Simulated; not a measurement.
# LuTlAu4: a trial structure relaxed, part 3 of 3

The task: take a trial cell of LuTlAu4 to zero force and stress.

DFT PBE, scalar-relativistic, plane waves, PAW. Earlier steps stand in the parts before.

### 4 Final relaxation

The end of the coarse run is made exact in the group found at a tolerance of 0.06 Å and reduced to its primitive cell.

input.yaml

```yaml
crystal:
  lattice:
    - [0.0, 3.9764057726, 3.9764057726]
    - [3.9764057726, 0.0, 3.9764057726]
    - [3.9764057726, 3.9764057726, 0.0]
  atoms:
    - { symbol: Lu, position: [0.25, 0.25, 0.25] }
    - { symbol: Tl, position: [0.0, 0.0, 0.0] }
    - { symbol: Au, position: [0.6249011868, 0.1252964396, 0.6249011868] }
    - { symbol: Au, position: [0.6249011868, 0.6249011868, 0.6249011868] }
    - { symbol: Au, position: [0.1252964396, 0.6249011868, 0.6249011868] }
    - { symbol: Au, position: [0.6249011868, 0.6249011868, 0.1252964396] }
basis:
  ecutwfc: 420
kpoints:
  mp_grid: { grid: [8, 8, 8] }
hamiltonian:
  xc: pbe
scf:
  occupations: { method: gaussian, width: 0.1 }
output:
  forces: true
  stress: true
  eigenvalues: true
relax:
  adjacent_minimum: "off"
  f_tol: 0.01
  max_steps: 80
  cell: { stress_tol: 0.05 }
```

Launch:

```
$ dft run input.yaml --threads 1 --pin off --max-ram 2560MiB --backend cpu --events-out ev --progress --plain --runs-dir out
```

What it wrote:

```text
Warning: RAYON_NUM_THREADS=1 ignored (pool sized by the plan → 1); use --threads N
Engine: dft, aarch64-unknown-linux-gnu
Pseudopotentials: kind: paw
Pseudopotential: Lu, paw, valence charge 25, recommended cutoff 420 eV (normal), Lu.paw
Pseudopotential: Tl, paw, valence charge 13, recommended cutoff 420 eV (normal), Tl.paw
Pseudopotential: Au, paw, valence charge 19, recommended cutoff 420 eV (normal), Au.paw
Functional definition: PBE
  parameter kappa = 0.804
  parameter beta = 0.06672455060314922
  exchange = pbe_x(kappa = kappa, mu = beta*pi^2/3)
  correlation = pbe_c(beta = beta)
Crystal: 6 atoms, lattice volume = 125.748 Å³
Basis set: ecut = 420 eV, 2445 PW (Γ), exchange–correlation on 80×80×80 points (8 copies of the dense FFT grid, shifted against one another)
Bands: 69, of which v1, the nominal top of the filled ones, is band 57 counted from 1 (56 counted from 0)
Symmetry: 24 space group operations
Space group: F-43m (ITA 216), of the structure as read, at distance tolerance 5.0e-5 Å
k-points: 29 of 512 (time reversal used)
Non-local potential: Lu, projectors of the file, l = 0: 3, l = 1: 2, l = 2: 2, l = 3: 3
Non-local potential: Tl, projectors of the file, l = 0: 2, l = 1: 2, l = 2: 2, l = 3: 1
Non-local potential: Au, projectors of the file, l = 0: 3, l = 1: 2, l = 2: 2, l = 3: 1
PAW form: soft (Blöchl's): semilocal exchange-correlation on the pseudo side does not see the compensation charge
PAW one-centre angular grid: Lu, 590 points (default); XC on 64 Gauss nodes
PAW one-centre angular grid: Tl, 590 points (default); XC on 64 Gauss nodes
PAW one-centre angular grid: Au, 590 points (default); XC on 64 Gauss nodes
Initial density: superposition of atomic densities (neutral atoms: chi_scale 0, normalization atom), corrected by the library's trained network
Initial wavefunctions: pseudopotential atomic-orbital guess
Functional: x = pbe(κ = 0.804, μ = 0.2195149727645171), c = pbe(β = 0.06672455060314922)
SCF iter   1: F=—  HF=-78775.763015 eV  |F-HF|=—  |Δ(HF+E_count)|=         —  Δρ=4.04e-3  dr2=3.20e-2  ethr=1.77e-3  ⟨swp⟩=5.4  Hψ=8533  notcnv=0  defer=7
preconditioner: auto → Kerker (q_TF=auto, 2.684 Å⁻¹)  [metal: Δε(μ)=0.066 eV  Ē_g=11.146 eV  σ=0.100 eV  W_gap=0.36  n_scr=50 (ndim 8)  ℏωp=29.6 eV  f_vac=0.000  D(μ)=1.63/eV (n_scr^D=8)]
SCF iter   2: F=—  HF=-78775.753699 eV  |F-HF|=—  |Δ(HF+E_count)|=   9.32e-3  Δρ=1.77e-3  dr2=6.37e-3  ethr=2.81e-5  ⟨swp⟩=2.1  Hψ=3994  notcnv=0  defer=18
SCF iter   3: F=—  HF=-78775.752977 eV  |F-HF|=—  |Δ(HF+E_count)|=   7.22e-4  Δρ=6.97e-4  dr2=6.74e-4  ethr=5.59e-6  ⟨swp⟩=2.0  Hψ=2972  notcnv=0  defer=18
SCF iter   4: F=—  HF=-78775.753108 eV  |F-HF|=—  |Δ(HF+E_count)|=   1.31e-4  Δρ=4.64e-4  dr2=2.61e-4  ethr=5.92e-7  ⟨swp⟩=3.0  Hψ=3803  notcnv=0  defer=18
SCF iter   5: F=—  HF=-78775.752774 eV  |F-HF|=—  |Δ(HF+E_count)|=   3.33e-4  Δρ=1.76e-4  dr2=6.38e-5  ethr=2.29e-7  ⟨swp⟩=3.0  Hψ=4054  notcnv=0  defer=18
SCF iter   6: F=—  HF=-78775.752840 eV  |F-HF|=—  |Δ(HF+E_count)|=   6.59e-5  Δρ=1.73e-4  dr2=3.71e-5  ethr=5.59e-8  ⟨swp⟩=2.5  Hψ=3540  notcnv=0  defer=18
SCF iter   7: F=—  HF=-78775.752830 eV  |F-HF|=—  |Δ(HF+E_count)|=   1.02e-5  Δρ=5.11e-5  dr2=3.15e-6  ethr=3.25e-8  ⟨swp⟩=2.0  Hψ=3058  notcnv=0  defer=18
SCF iter   8: F=—  HF=-78775.752829 eV  |F-HF|=—  |Δ(HF+E_count)|=   9.90e-7  Δρ=1.09e-5  dr2=1.50e-7  ethr=2.76e-9  ⟨swp⟩=2.0  Hψ=3482  notcnv=0  defer=18
SCF iter   9: F=-78775.752829 eV  HF=-78775.752829 eV  |F-HF|=7.19e-9  |Δ(HF+E_count)|=   4.58e-8  Δρ=1.43e-6  dr2=4.33e-9  ethr=8.77e-11  ⟨swp⟩=12.1  Hψ=13361  notcnv=0
SCF 1 converged in 9 iterations: F = -78775.752829 eV  dr2 = 4.33e-9
relax step   1: F+E_penalty+E_count = -78775.75282916 eV  Δ(F+E_penalty+E_count) = +0.000e0 eV  max|allowed force component| = 2.869e-2 eV/Å  Δτ_max = 0.0000 Å  P = -0.300 GPa  Ω = 125.748 Å³  (9 SCF iters, dr2 threshold 1.00e-7 eV, accepted)
Crystal: 6 atoms, lattice volume = 124.959 Å³
Basis set: ecut = 420 eV, 2421 PW (Γ), exchange–correlation on 80×80×80 points (8 copies of the dense FFT grid, shifted against one another)
Initial density: handed on by an earlier stage of this run
Initial wavefunctions: those handed on with the density
iter 1 solved again at ethr=4.49e-6 eV; its pass at ethr=3.10e-3 eV (dr2=5.12e-3 eV) is discarded
SCF iter   1: F=—  HF=-78775.753977 eV  |F-HF|=—  |Δ(HF+E_count)|=         —  Δρ=1.31e-3  dr2=5.74e-3  ethr=4.49e-6  ⟨swp⟩=2.1  Hψ=8515  notcnv=0
preconditioner: auto → Kerker (q_TF=auto, 2.687 Å⁻¹)  [metal: Δε(μ)=0.076 eV  Ē_g=11.159 eV  σ=0.100 eV  W_gap=0.41  n_scr=50 (ndim 8)  ℏωp=29.7 eV  f_vac=0.000  D(μ)=1.72/eV (n_scr^D=8)]
SCF iter   2: F=—  HF=-78775.752980 eV  |F-HF|=—  |Δ(HF+E_count)|=   9.97e-4  Δρ=6.55e-4  dr2=1.71e-3  ethr=4.49e-6  ⟨swp⟩=1.1  Hψ=2003  notcnv=0
SCF iter   3: F=—  HF=-78775.752839 eV  |F-HF|=—  |Δ(HF+E_count)|=   1.41e-4  Δρ=3.97e-4  dr2=2.59e-4  ethr=1.50e-6  ⟨swp⟩=2.0  Hψ=3177  notcnv=0
SCF iter   4: F=—  HF=-78775.752573 eV  |F-HF|=—  |Δ(HF+E_count)|=   2.66e-4  Δρ=2.22e-4  dr2=7.80e-5  ethr=2.27e-7  ⟨swp⟩=3.0  Hψ=3966  notcnv=0
SCF iter   5: F=—  HF=-78775.752604 eV  |F-HF|=—  |Δ(HF+E_count)|=   3.11e-5  Δρ=8.07e-5  dr2=1.70e-5  ethr=6.84e-8  ⟨swp⟩=2.1  Hψ=3624  notcnv=0
SCF iter   6: F=—  HF=-78775.752600 eV  |F-HF|=—  |Δ(HF+E_count)|=   3.52e-6  Δρ=3.69e-5  dr2=1.73e-6  ethr=1.49e-8  ⟨swp⟩=2.0  Hψ=3619  notcnv=0
SCF iter   7: F=-78775.752600 eV  HF=-78775.752600 eV  |F-HF|=2.31e-7  |Δ(HF+E_count)|=   7.10e-7  Δρ=8.86e-6  dr2=1.72e-7  ethr=1.97e-10  ⟨swp⟩=7.0  Hψ=13751  notcnv=0
SCF 2 converged in 7 iterations: F = -78775.752600 eV  dr2 = 1.72e-7
relax step   2: F+E_penalty+E_count = -78775.75259950 eV  Δ(F+E_penalty+E_count) = +2.297e-4 eV  max|allowed force component| = 5.392e-2 eV/Å  Δτ_max = 0.0049 Å  P = +0.344 GPa  Ω = 124.959 Å³  energy of the carried Pulay correction = +2.783e-4 eV  (7 SCF iters, dr2 threshold 2.25e-7 eV, rejected (line search))
Crystal: 6 atoms, lattice volume = 125.379 Å³
iter 1 solved again at ethr=1.33e-6 eV; its pass at ethr=3.10e-3 eV (dr2=1.51e-3 eV) is discarded
SCF iter   1: F=—  HF=-78775.753891 eV  |F-HF|=—  |Δ(HF+E_count)|=         —  Δρ=7.22e-4  dr2=1.71e-3  ethr=1.33e-6  ⟨swp⟩=2.0  Hψ=8338  notcnv=0
preconditioner: auto → Kerker (q_TF=auto, 2.685 Å⁻¹)  [metal: Δε(μ)=0.073 eV  Ē_g=11.148 eV  σ=0.100 eV  W_gap=0.39  n_scr=50 (ndim 8)  ℏωp=29.7 eV  f_vac=0.000  D(μ)=1.68/eV (n_scr^D=8)]
SCF iter   2: F=—  HF=-78775.753599 eV  |F-HF|=—  |Δ(HF+E_count)|=   2.92e-4  Δρ=3.73e-4  dr2=5.33e-4  ethr=1.33e-6  ⟨swp⟩=1.1  Hψ=2062  notcnv=0
SCF iter   3: F=—  HF=-78775.753551 eV  |F-HF|=—  |Δ(HF+E_count)|=   4.83e-5  Δρ=2.17e-4  dr2=7.52e-5  ethr=4.68e-7  ⟨swp⟩=2.0  Hψ=3119  notcnv=0
SCF iter   4: F=—  HF=-78775.753456 eV  |F-HF|=—  |Δ(HF+E_count)|=   9.47e-5  Δρ=1.19e-4  dr2=2.12e-5  ethr=6.59e-8  ⟨swp⟩=3.0  Hψ=4005  notcnv=0
SCF iter   5: F=—  HF=-78775.753450 eV  |F-HF|=—  |Δ(HF+E_count)|=   6.35e-6  Δρ=4.11e-5  dr2=5.06e-6  ethr=1.86e-8  ⟨swp⟩=2.1  Hψ=3614  notcnv=0
SCF iter   6: F=—  HF=-78775.753486 eV  |F-HF|=—  |Δ(HF+E_count)|=   3.60e-5  Δρ=1.92e-5  dr2=4.80e-7  ethr=4.44e-9  ⟨swp⟩=2.0  Hψ=3566  notcnv=0
SCF iter   7: F=—  HF=-78775.753485 eV  |F-HF|=—  |Δ(HF+E_count)|=   1.71e-7  Δρ=5.58e-6  dr2=6.36e-8  ethr=4.21e-10  ⟨swp⟩=2.1  Hψ=3757  notcnv=0
SCF iter   8: F=—  HF=-78775.753485 eV  |F-HF|=—  |Δ(HF+E_count)|=   1.57e-8  Δρ=1.99e-6  dr2=1.08e-8  ethr=5.58e-11  ⟨swp⟩=2.0  Hψ=3579  notcnv=0
SCF iter   9: F=—  HF=-78775.753485 eV  |F-HF|=—  |Δ(HF+E_count)|=   5.33e-9  Δρ=8.63e-7  dr2=1.36e-9  ethr=9.51e-12  ⟨swp⟩=2.0  Hψ=3622  notcnv=0
SCF iter  10: F=-78775.753485 eV  HF=-78775.753485 eV  |F-HF|=0.00e0  |Δ(HF+E_count)|=  4.22e-10  Δρ=1.25e-7  dr2=3.19e-11  ethr=1.00e-12  ⟨swp⟩=5.4  Hψ=12149  notcnv=0
SCF 3 converged in 10 iterations: F = -78775.753485 eV  dr2 = 3.19e-11
relax step   3: F+E_penalty+E_count = -78775.75348545 eV  Δ(F+E_penalty+E_count) = -6.563e-4 eV  max|allowed force component| = 3.410e-4 eV/Å  Δτ_max = 0.0017 Å  P = -0.005 GPa  Ω = 125.379 Å³  energy of the carried Pulay correction = +1.301e-4 eV  (10 SCF iters, accepted)
Initial wavefunctions: pseudopotential atomic-orbital guess (no wavefunctions were taken with the density)
iter 1 solved again at ethr=2.51e-9 eV; its pass at ethr=3.10e-3 eV (dr2=2.86e-6 eV) is discarded
SCF iter   1: F=—  HF=-78775.753337 eV  |F-HF|=—  |Δ(HF+E_count)|=         —  Δρ=6.58e-6  dr2=9.48e-9  ethr=2.51e-9  ⟨swp⟩=6.2  Hψ=18168  notcnv=0
preconditioner: auto → Kerker (q_TF=auto, 2.685 Å⁻¹)  [metal: Δε(μ)=0.073 eV  Ē_g=11.145 eV  σ=0.100 eV  W_gap=0.40  n_scr=50 (ndim 8)  ℏωp=29.7 eV  f_vac=0.000  D(μ)=1.70/eV (n_scr^D=8)]
SCF iter   2: F=—  HF=-78775.753357 eV  |F-HF|=—  |Δ(HF+E_count)|=   2.03e-5  Δρ=3.54e-6  dr2=3.12e-9  ethr=8.32e-12  ⟨swp⟩=3.4  Hψ=5285  notcnv=0
SCF iter   3: F=—  HF=-78775.753357 eV  |F-HF|=—  |Δ(HF+E_count)|=   1.11e-9  Δρ=1.74e-6  dr2=6.75e-10  ethr=2.74e-12  ⟨swp⟩=3.0  Hψ=3555  notcnv=0
SCF iter   4: F=-78775.753357 eV  HF=-78775.753357 eV  |F-HF|=4.37e-11  |Δ(HF+E_count)|=  2.76e-10  Δρ=3.21e-7  dr2=3.95e-11  ethr=1.00e-12  ⟨swp⟩=7.7  Hψ=13494  notcnv=0
SCF 4 converged in 4 iterations: F = -78775.753357 eV  dr2 = 3.95e-11
relax step   4: F+E_penalty+E_count = -78775.75335695 eV  Δ(F+E_penalty+E_count) = +1.285e-4 eV  max|allowed force component| = 3.412e-4 eV/Å  Δτ_max = 0.0000 Å  P = -0.005 GPa  Ω = 125.379 Å³  stress off target by 4.88e-3 GPa  SCF on the basis re-selected at this cell (its energy is not comparable with the rows above)  (4 SCF iters)
basis re-selected at this cell: Δ(F+E_penalty+E_count) = +1.285e-4 eV, ΔP = +0.000 GPa vs the last step (what re-selecting the basis moved, of the pressure what is left beyond the Pulay correction that the steps carried, after the strain that the cell walked since its last selection, with what the two solves' SCF thresholds leave and, on support functions, any second-order correction that the steps lacked; it is no measure of the basis error at this ecutwfc). This SCF's stress stands 4.88e-3 GPa from its target on what of the cell is left free (relax.cell.stress_tol is 5.00e-2 GPa) and its largest allowed force component is 3.41e-4 eV/Å (relax.f_tol is 1.00e-2 eV/Å): within both
SCF converged after 4 iterations
Free energy (F): -78775.753357 eV
Harris-Foulkes:  -78775.753357 eV  (|F-HF|=4.37e-11)
Internal energy: -78775.744837 eV  (E = F + TS)
E sigma→0 (E₀):  -78775.749097 eV
Entropy (-TS):   -0.008520 eV (-1.420 meV/atom)
Fermi energy:    17.087209 eV
--- Per-component energies (eV) ---
  E_band       = -975.221307
  E_kinetic    = 3166.717556
  E_local      = -15501.904700  (includes V_loc(G=0)·N_el)
  E_nonlocal   = 1185.678814
  E_hartree    = 6519.773942
  E_xc         = -1360.315663
  E_vxc        = -1500.795438  (∫ρ·V_xc dr)
  E_paw        = -56364.208006  (= ΣΔE_a)
  E_vpaw       = -1364.471669  (= ΣTr[D̂ρ^β])
  E_aug_tail   = 0.005758  (compensation charges beyond the density's cutoff)
  E_ewald      = -16421.492539
  E_smearing   = -0.008520  (= −TS)
  E_closure    = -0.000000  (closes the sum)
  Σ components = -78775.753357   (vs F -78775.753357, Δ=0.00e0)
--- Forces (eV/Å), atoms counted from 1 ---
  atom   1  Lu     0.00000000     0.00000000     0.00000000
  atom   2  Tl     0.00000000     0.00000000     0.00000000
  atom   3  Au     0.00034116    -0.00034116     0.00034116
  atom   4  Au    -0.00034116    -0.00034116    -0.00034116
  atom   5  Au    -0.00034116     0.00034116     0.00034116
  atom   6  Au     0.00034116     0.00034116    -0.00034116
  max |Σ_I F_I| component: 4.98e-17 eV/Å
--- Stress (GPa, compression-positive) ---
       -0.004878      -0.000000       0.000000
       -0.000000      -0.004878       0.000000
       -0.000000       0.000000      -0.004878
  P = ⅓ Tr σ = -0.0049 GPa (-0.049 kbar)
--- Band table (eV; the first three rows and the last of 29) ---
  k-point 0: bands = ["-88.6935", "-88.6814", "-88.6814", "-88.6814", "-40.3881", "-40.3098", "-40.1863", "-40.1863", "-40.1863", "-40.1488", "-40.1488", "-40.0637", "-40.0637", "-40.0637", "-40.0428", "-40.0428", "-40.0428", "-11.0057", "-11.0057", "-11.0057", "5.6432", "5.6432", "5.6432", "5.6704", "5.6704", "7.4393", "9.4623", "10.5573", "10.5573", "10.5573", "10.9036", "10.9094", "10.9094", "10.9094", "10.9417", "10.9417", "10.9417", "11.3492", "11.3492", "11.4443", "11.4443", "11.4443", "13.5679", "13.5679", "13.5679", "13.6741", "13.6741", "13.6741", "13.6979", "13.6979", "14.6616", "15.2532", "15.2532", "15.2532", "16.0044", "16.0044", "16.0044", "17.1615", "17.4534", "17.4534", "19.4727", "19.4727", "19.4727", "21.4407", "21.8436", "21.8436", "21.8436", "22.6083", "22.6083"]
  k-point 1: bands = ["-88.6932", "-88.6817", "-88.6814", "-88.6814", "-40.3882", "-40.3038", "-40.1846", "-40.1837", "-40.1837", "-40.1473", "-40.1473", "-40.0667", "-40.0667", "-40.0637", "-40.0507", "-40.0440", "-40.0440", "-11.0060", "-11.0057", "-11.0057", "5.6411", "5.6428", "5.6428", "5.6697", "5.6697", "7.5762", "9.5297", "10.5763", "10.6179", "10.6179", "10.9020", "10.9068", "10.9068", "10.9091", "10.9399", "10.9451", "10.9451", "11.3710", "11.3831", "11.3831", "11.5217", "11.5217", "13.4712", "13.4712", "13.4882", "13.5624", "13.6154", "13.6154", "13.7072", "13.7072", "14.3074", "14.8787", "14.8787", "15.2531", "16.0707", "16.1663", "16.1663", "16.9323", "17.5873", "17.5873", "19.5318", "19.5318", "19.6819", "21.1326", "21.5944", "21.5944", "22.2416", "22.7456", "22.7456"]
  k-point 2: bands = ["-88.6923", "-88.6826", "-88.6814", "-88.6814", "-40.3885", "-40.2885", "-40.1783", "-40.1776", "-40.1776", "-40.1418", "-40.1418", "-40.0766", "-40.0766", "-40.0725", "-40.0637", "-40.0459", "-40.0459", "-11.0068", "-11.0056", "-11.0056", "5.6345", "5.6429", "5.6429", "5.6672", "5.6672", "7.9700", "9.6672", "10.6543", "10.7547", "10.7547", "10.8980", "10.9025", "10.9025", "10.9082", "10.9368", "10.9675", "10.9675", "11.2116", "11.4934", "11.4934", "11.7538", "11.7538", "12.9943", "13.1734", "13.1734", "13.5008", "13.5008", "13.5493", "13.6005", "13.6738", "13.6738", "14.2744", "14.2744", "15.2530", "15.4647", "16.3549", "16.3549", "17.4173", "17.8406", "17.8406", "19.4852", "19.4852", "19.5026", "21.4600", "21.4600", "21.5788", "22.9215", "22.9215", "23.1398"]
  k-point 28: bands = ["-88.6876", "-88.6873", "-88.6814", "-88.6814", "-40.3893", "-40.2142", "-40.2110", "-40.1501", "-40.1498", "-40.1218", "-40.1189", "-40.1165", "-40.1150", "-40.0804", "-40.0804", "-40.0649", "-40.0648", "-11.0070", "-11.0065", "-11.0061", "5.6355", "5.6367", "5.6380", "5.6518", "5.6604", "9.6545", "10.2961", "10.3115", "10.8801", "10.8899", "10.8902", "10.8993", "10.9026", "10.9084", "10.9096", "11.2953", "11.4446", "11.6299", "11.7233", "11.8586", "11.9130", "11.9488", "12.2304", "12.3852", "12.4742", "12.5663", "12.7510", "12.9535", "13.1839", "13.2189", "13.4871", "13.4977", "14.1452", "14.1781", "14.1910", "14.9737", "17.3865", "17.5926", "18.5998", "18.6894", "19.3218", "19.9763", "20.7056", "21.4126", "21.6609", "22.9563", "23.7460", "24.5437", "24.8507"]
--- Relaxed structure (3 steps of the walk, 2 accepted, 1 SCFs on fresh bases) ---
  F+E_penalty+E_count = -78775.75335695 eV   max|allowed force component| = 3.412e-4 eV/Å   (the final SCF, on the basis selected at the relaxed cell)
  cell:  # Å, volume = 125.3786 Å³
    - [-1.4012273090462867e-34, 3.9725053849671723, 3.9725053849671723]
    - [3.9725053849671723, 9.171669659212062e-34, 3.9725053849671723]
    - [3.9725053849671723, 3.9725053849671723, 1.230850806696341e-33]
  atoms:
    - { symbol: Lu, position: [0.25, 0.25, 0.25] }
    - { symbol: Tl, position: [-1.817725578471521e-20, 3.2951457642250363e-34, 2.5127367243177218e-34] }
    - { symbol: Au, position: [0.6247771897883774, 0.1256684306348681, 0.6247771897883773] }
    - { symbol: Au, position: [0.6247771897883774, 0.6247771897883774, 0.6247771897883774] }
    - { symbol: Au, position: [0.1256684306348681, 0.6247771897883774, 0.6247771897883773] }
    - { symbol: Au, position: [0.6247771897883774, 0.6247771897883774, 0.1256684306348681] }
```

Run time: 3.9 min. Hardware: 1 thread of Arm Neoverse N1, shared host; peak memory 0.51 GiB.

The steps of the relaxation:

| step | energy from step 1 (eV/cell) | largest force component (eV/Å) | pressure (GPa) | volume (Å³) |
| --- | --- | --- | --- | --- |
| 1 | 0.0000 | 0.0287 | -0.30 | 125.75 |
| 2 | 0.0002 | 0.0539 | 0.34 | 124.96 |
| 3 | -0.0007 | 0.0003 | -0.01 | 125.38 |
| 4 | -0.0005 | 0.0003 | 0.00 | 125.38 |

Step 1 is the start. Step 4 repeats the geometry before it on a plane-wave basis chosen anew for that cell, so its energy need not be comparable with the rows above. Step 2 was tried and not accepted.

Lengths and angles in the start's conventional setting:

|  | before | after | change |
| --- | --- | --- | --- |
| a (Å) | 7.953 | 7.945 | -0.1 % |
| b (Å) | 7.953 | 7.945 | -0.1 % |
| c (Å) | 7.953 | 7.945 | -0.1 % |
| volume (Å³/atom) | 20.96 | 20.90 | -0.3 % |
| shortest distance (Å) | 2.810 | 2.804 | -0.2 % |
| space group (0.01 Å) | F-43m | F-43m | same |

Forces and stress were held to the start's 24 operations: a distortion of lower symmetry was not tested.

### 5 Changed: dispersion d3bj, occupations.method methfessel_paxton, occupations.width 0.01

input.yaml

```yaml
crystal:
  lattice:
    - [0.0, 3.972505385, 3.972505385]
    - [3.972505385, 0.0, 3.972505385]
    - [3.972505385, 3.972505385, 0.0]
  atoms:
    - { symbol: Lu, position: [0.25, 0.25, 0.25] }
    - { symbol: Tl, position: [0.0, 0.0, 0.0] }
    - { symbol: Au, position: [0.6247771898, 0.1256684306, 0.6247771898] }
    - { symbol: Au, position: [0.6247771898, 0.6247771898, 0.6247771898] }
    - { symbol: Au, position: [0.1256684306, 0.6247771898, 0.6247771898] }
    - { symbol: Au, position: [0.6247771898, 0.6247771898, 0.1256684306] }
basis:
  ecutwfc: 420
kpoints:
  mp_grid: { grid: [8, 8, 8] }
hamiltonian:
  xc: pbe
  dispersion: d3bj
scf:
  occupations: { method: methfessel_paxton, width: 0.01 }
output:
  forces: true
  eigenvalues: true
  stress: true
```

Launch:

```
$ dft run input.yaml --threads 1 --pin off --max-ram 2560MiB --backend cpu --events-out ev --progress --plain --runs-dir out
```

What it wrote (excerpt; [...] marks lines left out):

```text
Warning: RAYON_NUM_THREADS=1 ignored (pool sized by the plan → 1); use --threads N
[...]
Pseudopotentials: kind: paw
Pseudopotential: Lu, paw, valence charge 25, recommended cutoff 420 eV (normal), Lu.paw
Pseudopotential: Tl, paw, valence charge 13, recommended cutoff 420 eV (normal), Tl.paw
Pseudopotential: Au, paw, valence charge 19, recommended cutoff 420 eV (normal), Au.paw
Functional definition: PBE
[...]
Crystal: 6 atoms, lattice volume = 125.379 Å³
[...]
  atom   3  Au     0.00157375    -0.00157375     0.00157375
  atom   4  Au    -0.00157375    -0.00157375    -0.00157375
  atom   5  Au    -0.00157375     0.00157375     0.00157375
  atom   6  Au     0.00157375     0.00157375    -0.00157375
[...]
--- Stress (GPa, compression-positive) ---
       -4.174531      -0.000000      -0.000000
       -0.000000      -4.174531       0.000000
        0.000000       0.000000      -4.174531
  P = ⅓ Tr σ = -4.1745 GPa (-41.745 kbar)
--- Band table (eV; the first three rows and the last of 29) ---
[...]
```

Wall time 53 s (1 thread of Arm Neoverse N1, shared host); peak memory 0.49 GiB.

| run | ending | energy change | pressure (GPa) | gap (eV) | force (eV/Å) | cycles | time |
| --- | --- | --- | --- | --- | --- | --- | --- |
| step 4 | converged | 0 | 0.0 | 0.00 | 0.00 | - | 3.9 min |
| variant | converged | -518.8 meV/atom (σ→0) (dispersion and other settings together) | -4.2 | 0.00 | 0.00 | 8 | 53 s |

Changing the dispersion term and smearing moves the energy by -518.8 meV/atom (σ→0 values), and the pressure goes from 0.0 to -4.2 GPa.

### 6 Outcome

The summary covers parts 1 to 3. Changes of volume or cell count from the first structure of part 1.

| quantity | value |
| --- | --- |
| symmetry at the end (tolerance 0.05 Å) | space group F-43m (No. 216) |
| conventional cell | a = 7.945 Å, b = 7.945 Å, c = 7.945 Å, α = 90.00°, β = 90.00°, γ = 90.00° |
| volume | 20.90 Å³/atom |
| energy over the elements | -0.31 eV/atom |
| gap on the mesh | none (metal) |

What this shows: The space group F-43m (No. 216) is kept, and the volume per atom shrinks by 10.5 % from the first guess. It lies below the elements, which doesn't yet make it stable: competing phases were not computed in this session. No finished test with a distortion of lower symmetry is shown, so the end may be a saddle point. Spin-orbit coupling is left out for Au, Lu, Tl. Where forces pass 15 eV/Å atoms stand far too close, the PAW spheres overlap strongly and those numbers are rough.
